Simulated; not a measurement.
# BrH3OSi: the cost of one run

All numbers are computed with an electronic-structure code, driven from Python. Level of theory: B3LYP/def2-SVP.

### 1 The structure

Bond lengths: O1–Si2 1.612 Å, Si2–Br3 2.198 Å, O1–H4 0.947 Å, Si2–H5 1.479 Å, Si2–H6 1.474 Å. Angles: O1–Si2–Br3 104.9°, O1–Si2–H5 111.4°, O1–Si2–H6 109.1°, Br3–Si2–H5 109.5°, Br3–Si2–H6 111.0°, H5–Si2–H6 110.8°, Si2–O1–H4 114.4°.

The script holds or builds the structure itself.

### 2 Script

File brh3osi.py:

```python
'''Binding of a BrH3OSi dimer at a trial geometry.'''

import dft

FIRST = [
    ('O', (-1.2971, -0.0958, -0.085)),
    ('Si', (0.2379, 0.2163, 0.2949)),
    ('Br', (1.4244, -0.8965, -1.1834)),
    ('H', (-1.4084, -0.6147, -0.8696)),
    ('H', (0.5377, 1.6597, 0.1819)),
    ('H', (0.5055, -0.2688, 1.6613)),
]
SECOND = [
    ('O', (-3.3622, -0.046, 3.7843)),
    ('Si', (-3.962, 0.7211, 2.4999)),
    ('Br', (-2.2481, 1.7814, 1.6224)),
    ('H', (-2.424, 0.0359, 3.8862)),
    ('H', (-4.5108, -0.2317, 1.5114)),
    ('H', (-4.9994, 1.6698, 2.9449)),
]

def energy(atoms, ghosts=()):
    molecule = dft.Crystal.molecule()
    for symbol, xyz in atoms:
        molecule = molecule.atom(symbol, xyz)
    calc = (
        molecule.calculation()
        .basis(gaussian='def2-SVP')
        .functional('b3lyp')
    )
    deck = calc.input()
    if ghosts:
        deck = deck.set(dft.key.basis.gaussian.ghost_atoms, [{'symbol': s, 'position_ang': list(xyz)} for s, xyz in ghosts])
    return dft.Session.from_dict(deck).plan().execute().report['free_energy_ev']

# monomers in their own basis and in the basis of the dimer
both = energy(FIRST + SECOND)
alone = energy(FIRST) + energy(SECOND)
ghosted = energy(FIRST, SECOND) + energy(SECOND, FIRST)
print(f'dimer {both:.6f} eV')
print(f'interaction, uncorrected   {(both - alone):8.3f} eV')
print(f'interaction, counterpoise  {(both - ghosted):8.3f} eV')
print(f'basis-set superposition    {(alone - ghosted):8.3f} eV')
```

### 3 The input behind the calls

The engine receives this input (first run):

```yaml
crystal:
  periodic: [false, false, false]
  atoms:
    - { symbol: O, position_ang: [-1.2971, -0.0958, -0.085] }
    - { symbol: Si, position_ang: [0.2379, 0.2163, 0.2949] }
    - { symbol: Br, position_ang: [1.4244, -0.8965, -1.1834] }
    - { symbol: H, position_ang: [-1.4084, -0.6147, -0.8696] }
    - { symbol: H, position_ang: [0.5377, 1.6597, 0.1819] }
    - { symbol: H, position_ang: [0.5055, -0.2688, 1.6613] }
    - { symbol: O, position_ang: [-3.3622, -0.046, 3.7843] }
    - { symbol: Si, position_ang: [-3.962, 0.7211, 2.4999] }
    - { symbol: Br, position_ang: [-2.2481, 1.7814, 1.6224] }
    - { symbol: H, position_ang: [-2.424, 0.0359, 3.8862] }
    - { symbol: H, position_ang: [-4.5108, -0.2317, 1.5114] }
    - { symbol: H, position_ang: [-4.9994, 1.6698, 2.9449] }
basis:
  gaussian:
    orbitals: def2-SVP
hamiltonian:
  xc: b3lyp
```

### 4 Running it

On the command line:

```sh
> python brh3osi.py
```

Q: Estimate wall time and peak memory on 1 thread of Arm Neoverse V1, shared host.

About 28 s, with a peak of 0.52 GiB.
